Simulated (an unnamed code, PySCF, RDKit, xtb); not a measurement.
# CH5SSe+: a search for the lowest isomer, part 2 of 2

Given the formula CH5SSe+ (charge +1) and nothing else, which arrangement of the atoms is the most stable in the gas at 298.15 K, and what are its properties?

xtb, the unnamed code and PySCF; isolated molecules.

### Step 10. c516a at CCSD(T)/def2-TZVP

input.yaml

```yaml
crystal:
  periodic: [false, false, false]
  atoms:
    - {symbol: C, position_ang: [-0.160994, 0.862609, 2.458163]}
    - {symbol: S, position_ang: [-0.330804, 0.119284, 0.819779]}
    - {symbol: Se, position_ang: [-1.677068, -1.646436, 1.004470]}
    - {symbol: H, position_ang: [0.391122, 0.134079, 3.067379]}
    - {symbol: H, position_ang: [-1.139463, 1.094184, 2.896763]}
    - {symbol: H, position_ang: [0.443691, 1.772117, 2.319260]}
    - {symbol: H, position_ang: [-1.150358, 1.030133, 0.226988]}
    - {symbol: H, position_ang: [-2.767192, -0.880808, 1.644587]}
basis:
  gaussian:
    orbitals: def2-TZVP
magnetization:
  spin_polarized: false
  initial_magnetization: 0
correlation:
  method: ccsd_t
  frozen_orbitals: {S: 5, Se: 9, C: 1, H: 0}
total_charge: 1
```

Command:

```sh
dft run input.yaml --threads 2 --pin off --max-ram 4350MiB --events-out events.jsonl --progress --plain --runs-dir runs
```

What it wrote (excerpt; [...] marks lines left out):

```text
Warning: RAYON_NUM_THREADS=2 ignored (pool sized by the plan → 2); use --threads N
Functional definition: HF
  name "HF"
[...]
998 factors; integrals over basis functions are off by at most 1.2e-3 eV
[...]
mean field -77223.51849457 eV, -2837.9119606947 hartree, gradient 1.7e-6 eV, S^2 0.000000; 0 other end points of the search recorded, 0 dependent functions left out
15 core orbitals not correlated: weight in the atoms' cores, before any rotation towards them, 1.000 or more for the frozen orbitals, at most 0.000 for the correlated occupied ones
reference -77223.51849457 eV, -2837.9119606947 hartree; 15, 15 occupied and 116, 116 virtual orbitals, 998 factors
second order -16.48858540 eV of doubles, -0.00000000 eV of singles
cycle   1  -17.08727781 eV  change   -6.0e-1 eV  update   9.0e-2
[...]
cycle   9  -17.63188197 eV  change    1.0e-5 eV  update   2.0e-5
perturbative correction -0.70280486 eV, -0.0258276021 hartree
Total energy: -77241.85318140 eV, -2838.5857480079 hartree
```

Run time: 27 s. Hardware: 2 threads of Arm Neoverse V1, shared host; peak memory 0.93 GiB.

### Step 11. Free energies and the winner

Energies in kcal/mol from c414a; G adds the thermal terms to the CCSD(T)/def2-TZVP energy. The columns left of the relaxed level are at the tight-binding geometries.

```
label       SMILES     spin  GFN2-xTB  HF/STO-3G  r2SCAN-D4/def2-SVP  PBE0-D3(BJ)/def2-SVP  HF/def2-TZVP  MP2/def2-TZVP  CCSD(T)/def2-TZVP    G  share at equilibrium     T1
c414a     C[SeH+]S  singlet       0.0        0.0                 0.0                   0.0           0.0            0.0                0.0  0.0                93.0 %  0.010
c516a  C[SH+][SeH]  singlet       3.4       -2.1                 1.3                   1.3          -1.7            0.8                1.0  1.5                 7.0 %  0.011
c503a  C[Se][SH2+]  singlet       4.4       -2.7                 4.1                   4.6           2.9            4.0                4.2  4.6               < 0.1 %  0.011
```

Lowest found: c414a, `C[SeH+]S`, a singlet of point group C1. Bond lengths: C1–Se3 1.938 Å, S2–Se3 2.205 Å, C1–H4 1.100 Å, C1–H5 1.097 Å, C1–H6 1.098 Å, Se3–H7 1.481 Å, S2–H8 1.356 Å. Angles: C1–Se3–S2 101.4°, C1–Se3–H7 96.9°, S2–Se3–H7 96.9°, Se3–C1–H4 106.5°, Se3–C1–H5 110.0°, Se3–C1–H6 106.1°, Se3–S2–H8 92.1°, H4–C1–H5 111.7°, H4–C1–H6 110.7°, H5–C1–H6 111.6°.

```xyz
8

C     0.0908    0.7793    2.4110
S    -2.3528   -1.1127    1.5436
Se   -1.0431    0.5243    0.8599
H     0.6500    1.7112    2.2399
H    -0.5229    0.8353    3.3183
H     0.7704   -0.0827    2.4354
H    -1.9833    1.6334    1.1440
H    -2.0790   -1.8587    0.4450
```

### Step 12. Density, orbitals and dipole (PBE0/def2-TZVPD)

input.yaml

```yaml
crystal:
  periodic: [false, false, false]
  atoms:
    - {symbol: C, position_ang: [0.090815, 0.779315, 2.411049]}
    - {symbol: S, position_ang: [-2.352783, -1.112667, 1.543573]}
    - {symbol: Se, position_ang: [-1.043131, 0.524321, 0.859948]}
    - {symbol: H, position_ang: [0.649961, 1.711180, 2.239904]}
    - {symbol: H, position_ang: [-0.522866, 0.835299, 3.318259]}
    - {symbol: H, position_ang: [0.770392, -0.082716, 2.435415]}
    - {symbol: H, position_ang: [-1.983345, 1.633384, 1.143981]}
    - {symbol: H, position_ang: [-2.078980, -1.858695, 0.445042]}
basis:
  gaussian:
    orbitals: def2-TZVPD
total_charge: 1
hamiltonian:
  xc: {name: PBE0}
output: {forces: true, orbitals: {seedname: orbitals}}
```

Command:

```sh
dft run input.yaml --threads 2 --pin off --max-ram 4350MiB --events-out events.jsonl --progress --plain --runs-dir runs
```

What it wrote (excerpt; [...] marks lines left out):

```text
Warning: RAYON_NUM_THREADS=2 ignored (pool sized by the plan → 2); use --threads N
[... 2 set-up lines as earlier in the session ...]
[...]
1197 factors; their error is unknown
[...]
mean field -77283.81173759 eV, -2840.1276965072 hartree, gradient 6.7e-5 eV, S^2 0.000000; 0 other end points of the search recorded, 0 dependent functions left out
[...]
reference -77283.81177050 eV, -2840.1276977167 hartree; 30, 30 occupied and 155, 155 virtual orbitals, 1197 factors
Total energy: -77283.81177050 eV, -2840.1276977167 hartree
Atom 0 at     0.090815     0.779315     2.411049 Å, force     0.205468     0.051828     0.248690 eV/Å
Atom 1 at    -2.352783    -1.112667     1.543573 Å, force     0.165793     0.075478    -0.236864 eV/Å
Atom 2 at    -1.043131     0.524321     0.859948 Å, force    -0.165821    -0.190898     0.089417 eV/Å
Atom 3 at     0.649961     1.711180     2.239904 Å, force    -0.162468    -0.244798     0.036830 eV/Å
Atom 4 at    -0.522866     0.835299     3.318259 Å, force     0.159528    -0.015331    -0.274573 eV/Å
Atom 5 at     0.770392    -0.082716     2.435415 Å, force    -0.192220     0.233554    -0.018284 eV/Å
Atom 6 at    -1.983345     1.633384     1.143981 Å, force     0.024487    -0.033126     0.003481 eV/Å
Atom 7 at    -2.078980    -1.858695     0.445042 Å, force    -0.034767     0.123293     0.151304 eV/Å
Dipole moment:     0.201397     0.189129     0.101096 e Å
```

Run time: 6.3 s. Hardware: 2 threads of Arm Neoverse V1, shared host.

### Step 13. Frequencies after a tight-binding relaxation (GFN2-xTB)

start.xyz

```xyz
8
c414a
C      0.090815     0.779315     2.411049
S     -2.352783    -1.112667     1.543573
Se    -1.043131     0.524321     0.859948
H      0.649961     1.711180     2.239904
H     -0.522866     0.835299     3.318259
H      0.770392    -0.082716     2.435415
H     -1.983345     1.633384     1.143981
H     -2.078980    -1.858695     0.445042
```

Command:

```sh
xtb start.xyz --gfn 2 --ohess tight --chrg 1
```

What it wrote (excerpt; [...] marks lines left out):

```text
* xtb version 6.7.1
[...]
          :  # basis functions                  29          :
[...]
          :  # electrons                        20          :
[...]
          :  Hamiltonian                  GFN2-xTB          :
[...]
          :  net charge                          1          :
          :  unpaired electrons                  0          :
[...]
   *** convergence criteria satisfied after 12 iterations ***
[...]
   *** GEOMETRY OPTIMIZATION CONVERGED AFTER 11 ITERATIONS ***
[...]
   *** convergence criteria satisfied after 3 iterations ***
[...]
         ::                     SUMMARY                     ::
         :::::::::::::::::::::::::::::::::::::::::::::::::::::
         :: total energy             -10.651576451631 Eh    ::
         :: gradient norm              0.000394126602 Eh/a0 ::
         :: HOMO-LUMO gap              3.505565039770 eV    ::
         ::.................................................::
         :: SCC energy               -10.725448368344 Eh    ::
         :: -> isotropic ES            0.109287972967 Eh    ::
         :: -> anisotropic ES         -0.002310578708 Eh    ::
         :: -> anisotropic XC          0.008281467283 Eh    ::
         :: -> dispersion             -0.003860028554 Eh    ::
         :: repulsion energy           0.073871916713 Eh    ::
         :: add. restraining           0.000000000000 Eh    ::
         :: total charge               1.000000000000 e     ::
         :::::::::::::::::::::::::::::::::::::::::::::::::::::
[...]
        10        2.0000           -0.5933239             -16.1452 (HOMO)
        11                         -0.4644967             -12.6396 (LUMO)
[...]
     #   Z          covCN         q      C6AA      α(0)
     1   6          3.742    -0.136    23.195     6.871
     2  16          1.892    -0.002   141.151    19.996
     3  34          2.861     0.337   224.785    26.125
     4   1          0.925     0.141     1.451     1.884
     5   1          0.925     0.139     1.471     1.897
     6   1          0.925     0.138     1.475     1.899
     7   1          0.922     0.167     1.284     1.772
     8   1          0.922     0.216     1.020     1.579
[...]
          | TOTAL ENERGY              -10.651576451631 Eh   |
          | TOTAL ENTHALPY            -10.593335984777 Eh   |
          | TOTAL FREE ENERGY         -10.629795074477 Eh   |
          | GRADIENT NORM               0.000394124894 Eh/α |
[...]
```

### Step 14. Electronic excitations (TD-CAM-B3LYP/def2-SVPD)

An in-house driver calls PySCF's response routines at TD-CAM-B3LYP/def2-SVPD; it has no typed input.

What it wrote:

```text
coarse grid: 31192 points
cycle   1  E = -2840.1762863071  dE = -4.227e-01  |g| = 4.192e-01  |ddm| = 3.061e+00
cycle   2  E = -2840.1925455875  dE = -1.626e-02  |g| = 4.163e-01  |ddm| = 1.144e+00
cycle   3  E = -2840.2268695920  dE = -3.432e-02  |g| = 3.695e-02  |ddm| = 6.317e-01
cycle   4  E = -2840.2271882282  dE = -3.186e-04  |g| = 1.087e-02  |ddm| = 7.943e-02
cycle   5  E = -2840.2272265262  dE = -3.830e-05  |g| = 3.039e-03  |ddm| = 2.153e-02
cycle   6  E = -2840.2272301324  dE = -3.606e-06  |g| = 7.505e-04  |ddm| = 6.483e-03
final grid: 62888 points
cycle   7  E = -2840.2272247454  dE = -1.839e-07  |g| = 5.584e-04  |ddm| = 2.739e-03
cycle   8  E = -2840.2272247692  dE = -2.382e-08  |g| = 5.476e-04  |ddm| = 1.660e-03
cycle   9  E = -2840.2272248581  dE = -8.895e-08  |g| = 6.377e-05  |ddm| = 8.045e-04
cycle  10  E = -2840.2272248591  dE = -9.845e-10  |g| = 1.855e-05  |ddm| = 9.770e-05
converged SCF energy = -2840.2272248591

Static polarisability (au): isotropic 55.469, principal 44.587 50.774 71.046

Singlet excitations
state   eV       nm        f      main configurations
  1   4.1412    299.4   0.00120   H->L 0.98
  2   6.1846    200.5   0.01028   H->L+1 0.57, H-1->L 0.40
  3   6.4569    192.0   0.09377   H-1->L 0.46, H->L+1 0.30, H->L+2 0.11
  4   6.8493    181.0   0.04157   H->L+2 0.53, H->L+3 0.25, H->L+1 0.08
  5   7.2437    171.2   0.00104   H->L+3 0.56, H->L+2 0.29, H-1->L+1 0.10
  6   7.6048    163.0   0.02664   H-1->L+1 0.86
  7   8.1642    151.9   0.02576   H-1->L+2 0.50, H-2->L 0.22, H-3->L 0.13
  8   8.2931    149.5   0.01943   H-1->L+2 0.42, H-3->L 0.32, H-2->L 0.11

Triplet excitations (Tamm-Dancoff, eV): 3.4631 4.9864 5.8932
```

The roots found:

```
excited state  energy (eV)  strength
            1        4.141    0.0012
            2        6.185    0.0103
            3        6.457    0.0938
            4        6.849    0.0416
            5        7.244    0.0010
            6        7.605    0.0266
            7        8.164    0.0258
            8        8.293    0.0194
```

### Step 15. NMR shieldings (GIAO PBE0/pcSseg-1)

An in-house driver calls PySCF's response routines at GIAO PBE0/pcSseg-1; it has no typed input.

What it wrote:

```text
coarse grid: 31192 points
cycle   1  E = -2839.7517310212  dE = -5.289e-01  |g| = 8.249e-01  |ddm| = 2.619e+00
cycle   2  E = -2839.7167524527  dE =  3.498e-02  |g| = 8.030e-01  |ddm| = 1.252e+00
cycle   3  E = -2839.8059441840  dE = -8.919e-02  |g| = 1.485e-01  |ddm| = 8.542e-01
cycle   4  E = -2839.8108928819  dE = -4.949e-03  |g| = 3.675e-02  |ddm| = 2.014e-01
cycle   5  E = -2839.8112681843  dE = -3.753e-04  |g| = 5.955e-03  |ddm| = 4.914e-02
cycle   6  E = -2839.8112772785  dE = -9.094e-06  |g| = 2.612e-03  |ddm| = 8.145e-03
final grid: 62888 points
cycle   7  E = -2839.8112857936  dE =  1.279e-06  |g| = 3.381e-03  |ddm| = 4.909e-03
cycle   8  E = -2839.8112831909  dE =  2.603e-06  |g| = 4.561e-03  |ddm| = 6.446e-03
cycle   9  E = -2839.8112889175  dE = -5.727e-06  |g| = 1.376e-04  |ddm| = 3.805e-03
cycle  10  E = -2839.8112889208  dE = -3.333e-09  |g| = 2.517e-05  |ddm| = 1.466e-04
cycle  11  E = -2839.8112889210  dE = -1.542e-10  |g| = 4.637e-06  |ddm| = 3.362e-05
converged SCF energy = -2839.8112889210

GIAO shielding tensors (ppm)
atom      isotropic    diamagn.    paramagn.     s11        s22        s33       span
  0 C      156.038     249.795     -93.757    127.828    153.179    187.107     59.280
  1 S      476.223    1053.166    -576.943    158.161    486.901    783.606    625.445
  2 Se    1479.398    2999.823   -1520.425   1110.022   1570.051   1758.119    648.097
  3 H       28.263      27.290       0.973     22.228     24.561     38.000     15.771
  4 H       27.843      25.682       2.162     22.298     25.673     35.558     13.260
  5 H       28.075      28.179      -0.104     23.222     25.268     35.735     12.513
  6 H       24.723      26.897      -2.174     16.141     20.179     37.850     21.709
  7 H       26.340      26.992      -0.652     18.618     23.302     37.099     18.481
```

Isotropic shieldings, averaged over atoms that the bond graph makes equivalent (absolute, not shifts; non-relativistic, which misses 10 ppm and more beside bromine and heavier atoms):

```
     atoms  shielding (ppm)
        C1            156.0
        S2            476.2
       Se3           1479.4
H4, H5, H6            28.06
        H7            24.72
        H8            26.34
```

### Step 16. One electron fewer at the same geometry (PBE0/def2-TZVPD)

input.yaml

```yaml
crystal:
  periodic: [false, false, false]
  atoms:
    - symbol: C
      position_ang: [0.090815, 0.779315, 2.411049]
    - symbol: S
      position_ang: [-2.352783, -1.112667, 1.543573]
    - symbol: Se
      position_ang: [-1.043131, 0.524321, 0.859948]
    - symbol: H
      position_ang: [0.649961, 1.711180, 2.239904]
    - symbol: H
      position_ang: [-0.522866, 0.835299, 3.318259]
    - symbol: H
      position_ang: [0.770392, -0.082716, 2.435415]
    - symbol: H
      position_ang: [-1.983345, 1.633384, 1.143981]
    - symbol: H
      position_ang: [-2.078980, -1.858695, 0.445042]
basis:
  gaussian:
    orbitals: def2-TZVPD
total_charge: 2
magnetization:
  spin_polarized: true
  initial_magnetization: 1
hamiltonian:
  xc: {name: PBE0}
```

Command:

```sh
dft run input.yaml --threads 2 --pin off --max-ram 4350MiB --events-out events.jsonl --progress --plain --runs-dir runs
```

What it wrote:

```text
Warning: RAYON_NUM_THREADS=2 ignored (pool sized by the plan → 2); use --threads N
[... 2 set-up lines as earlier in the session ...]
  parameter a = 0.25
  parameter kappa = 0.804
  parameter beta = 0.06672455060314922
  exchange = (1 - a)*pbe_x(kappa = kappa, mu = beta*pi^2/3) + a*exact_x
  correlation = pbe_c(beta = beta)
1197 factors; their error is unknown
mean field evaluation 1: about -77255.0476 eV, gradient 5.3e1 eV
mean field evaluation 2: about -77214.6527 eV, gradient 8.3e1 eV
mean field evaluation 4: about -77267.7487 eV, gradient 7.1e0 eV
mean field evaluation 8: about -77268.0215 eV, gradient 2.5e-1 eV
mean field evaluation 16: about -77268.3215 eV, gradient 3.2e-3 eV
mean field -77268.32146922 eV, -2839.5584396446 hartree, gradient 3.0e-5 eV, S^2 0.756936; 2 other end points of the search recorded, 0 dependent functions left out
reference -77268.32149846 eV, -2839.5584407191 hartree; 30, 29 occupied and 155, 156 virtual orbitals, 1197 factors
Total energy: -77268.32149846 eV, -2839.5584407191 hartree
```

It took 10 s on 2 threads of Arm Neoverse V1, shared host; peak memory 0.59 GiB.

Difference from the parent: 15.49 eV.

### Step 17. One electron more at the same geometry (PBE0/def2-TZVPD)

input.yaml

```yaml
crystal:
  periodic: [false, false, false]
  atoms:
    - {symbol: C, position_ang: [0.090815, 0.779315, 2.411049]}
    - {symbol: S, position_ang: [-2.352783, -1.112667, 1.543573]}
    - {symbol: Se, position_ang: [-1.043131, 0.524321, 0.859948]}
    - {symbol: H, position_ang: [0.649961, 1.711180, 2.239904]}
    - {symbol: H, position_ang: [-0.522866, 0.835299, 3.318259]}
    - {symbol: H, position_ang: [0.770392, -0.082716, 2.435415]}
    - {symbol: H, position_ang: [-1.983345, 1.633384, 1.143981]}
    - {symbol: H, position_ang: [-2.078980, -1.858695, 0.445042]}
basis:
  gaussian: {orbitals: def2-TZVPD}
magnetization: {spin_polarized: true, initial_magnetization: 1}
scf: {lower_state_search: "off"}
hamiltonian: {xc: pbe0}
```

Command:

```sh
dft run input.yaml --threads 2 --pin off --max-ram 4350MiB --events-out events.jsonl --progress --plain --runs-dir runs
```

What it wrote (excerpt; [...] marks lines left out):

```text
Warning: RAYON_NUM_THREADS=2 ignored (pool sized by the plan → 2); use --threads N
[... 2 set-up lines as earlier in the session ...]
[...]
1197 factors; their error is unknown
[...]
mean field -77289.13599905 eV, -2840.3233595070 hartree, gradient 4.4e-6 eV, S^2 0.755421; 0 other end points of the search recorded, 0 dependent functions left out
reference -77289.13605892 eV, -2840.3233617071 hartree; 31, 30 occupied and 154, 155 virtual orbitals, 1197 factors
Total energy: -77289.13605892 eV, -2840.3233617071 hartree
Checks for a lower state left out: stability, starts, cluster_reference, orbital_swaps, neighbouring_geometries, increment
```

Wall time 6.3 s (2 threads of Arm Neoverse V1, shared host); peak memory 0.54 GiB.

Parent less the species with the added electron: 5.32 eV.

### Step 18. The triplet at the same geometry (PBE0/def2-TZVPD)

input.yaml

```yaml
crystal:
  periodic: [false, false, false]
  atoms:
    - symbol: C
      position_ang: [0.090815, 0.779315, 2.411049]
    - symbol: S
      position_ang: [-2.352783, -1.112667, 1.543573]
    - symbol: Se
      position_ang: [-1.043131, 0.524321, 0.859948]
    - symbol: H
      position_ang: [0.649961, 1.711180, 2.239904]
    - symbol: H
      position_ang: [-0.522866, 0.835299, 3.318259]
    - symbol: H
      position_ang: [0.770392, -0.082716, 2.435415]
    - symbol: H
      position_ang: [-1.983345, 1.633384, 1.143981]
    - symbol: H
      position_ang: [-2.078980, -1.858695, 0.445042]
basis:
  gaussian: {orbitals: def2-TZVPD}
magnetization: {spin_polarized: true, initial_magnetization: 2}
total_charge: 1
hamiltonian: {xc: pbe0}
```

Command:

```sh
dft run input.yaml --threads 2 --pin off --max-ram 4350MiB --events-out events.jsonl --progress --plain --runs-dir runs
```

What it wrote (excerpt; [...] marks lines left out):

```text
Warning: RAYON_NUM_THREADS=2 ignored (pool sized by the plan → 2); use --threads N
[... 7 set-up lines as earlier in the session ...]
1197 factors; their error is unknown
mean field evaluation 1: about -77271.2294 eV, gradient 4.3e1 eV
mean field evaluation 2: about -77256.9721 eV, gradient 5.8e1 eV
mean field evaluation 4: about -77279.8605 eV, gradient 3.7e0 eV
mean field evaluation 8: about -77279.9435 eV, gradient 2.0e-1 eV
mean field evaluation 16: about -77280.2449 eV, gradient 2.6e-3 eV
mean field -77280.24487338 eV, -2839.9966166653 hartree, gradient 1.1e-5 eV, S^2 2.009494; 2 other end points of the search recorded, 0 dependent functions left out
reference -77280.24492076 eV, -2839.9966184065 hartree; 31, 29 occupied and 154, 156 virtual orbitals, 1197 factors
Total energy: -77280.24492076 eV, -2839.9966184065 hartree
```

It took 11 s on 2 threads of Arm Neoverse V1, shared host; peak memory 0.61 GiB.

It lies 3.57 eV above the singlet.

### Step 19. Stability of the closed-shell solution (PBE0/def2-SVP)

job.py

```python
# C[SeH+]S
from pyscf import gto, dft

mol = gto.Mole()
mol.atom = '''
C      0.090815     0.779315     2.411049
S     -2.352783    -1.112667     1.543573
Se    -1.043131     0.524321     0.859948
H      0.649961     1.711180     2.239904
H     -0.522866     0.835299     3.318259
H      0.770392    -0.082716     2.435415
H     -1.983345     1.633384     1.143981
H     -2.078980    -1.858695     0.445042
'''
mol.verbose = 3
mol.spin = 0
mol.max_memory = 3100
mol.charge = 1
mol.basis = 'def2-svp'
mol.build()

myscf = dft.RKS(mol, xc='pbe0')
myscf = myscf.density_fit(auxbasis='def2-universal-jkfit')
myscf.max_cycle = 100
myscf.grids.level = 3
myscf.kernel()
if not myscf.converged:
    myscf = myscf.newton().run(myscf.mo_coeff, myscf.mo_occ)

energy = myscf.e_tot
print('Final energy', energy)
mo_i, mo_e, stable_i, stable_e = myscf.stability(internal=True, external=True, return_status=True)
print('stable: internal', stable_i, 'external', stable_e)
```

Command:

```sh
OMP_NUM_THREADS=2 python job.py
```

What it wrote:

```text
converged SCF energy = -2839.64432997196
Final energy -2839.644329971961
<class 'pyscf.df.df_jk.DFRKS'> wavefunction is stable in the internal stability analysis
<class 'pyscf.df.df_jk.DFRKS'> wavefunction is stable in the real -> complex stability analysis
<class 'pyscf.df.df_jk.DFRKS'> wavefunction is stable in the RHF/RKS -> UHF/UKS stability analysis
stable: internal True external True
```

### Step 20. Outcome

This closing draws on all 2 parts.

| quantity | value |
| --- | --- |
| lowest structure found | C[SeH+]S, singlet, C1 |
| next finalist | C[SH+][SeH], singlet, 1.5 kcal/mol higher in G |
| share at equilibrium, among the finalists | 93.0 % |
| funnel | 18 starts, 15 minima at GFN2-xTB, 9 screening runs, 5 relaxed, 3 ranked |
| harmonic wavenumbers, lowest and highest (PBE0-D3(BJ)/def2-SVP) | 137 and 3237 cm⁻¹ |
| rotational constants, same geometry | 0.3475, 0.1169, 0.09212 cm⁻¹ |
| HOMO energy (PBE0/def2-TZVPD) | -13.23 eV |
| LUMO energy (PBE0/def2-TZVPD) | -7.32 eV |
| HOMO–LUMO gap (PBE0/def2-TZVPD) | 5.91 eV |
| lowest excitation (TD-CAM-B3LYP/def2-SVPD) | 4.14 eV (f = 0.001) |
| strongest of the states computed, same level | 6.46 eV (f = 0.094) |
| lowest triplet excitation, same level, Tamm-Dancoff | 3.46 eV |
| vertical ionisation energy | 15.49 eV |
| vertical recombination energy (electron added) | 5.32 eV |
| vertical triplet less singlet | +3.57 eV |

What this shows: The search ends on `C[SeH+]S`. Its margin of 1.5 kcal/mol is inside the likely error of CCSD(T)/def2-TZVP with harmonic terms (about 2 kcal/mol), so the order of the first two is not settled. GFN2-xTB, r2SCAN-D4/def2-SVP, PBE0-D3(BJ)/def2-SVP and MP2/def2-TZVP already put its bonding pattern lowest among the structures in one piece; HF/STO-3G favours the singlet C[Se][SH2+]; HF/def2-TZVP favours the singlet C[SH+][SeH]. The search is not exhaustive (a finite list of starts, one conformer a finalist), so a lower isomer can't be ruled out. Patterns outside the rules of the enumeration were met only by chance.
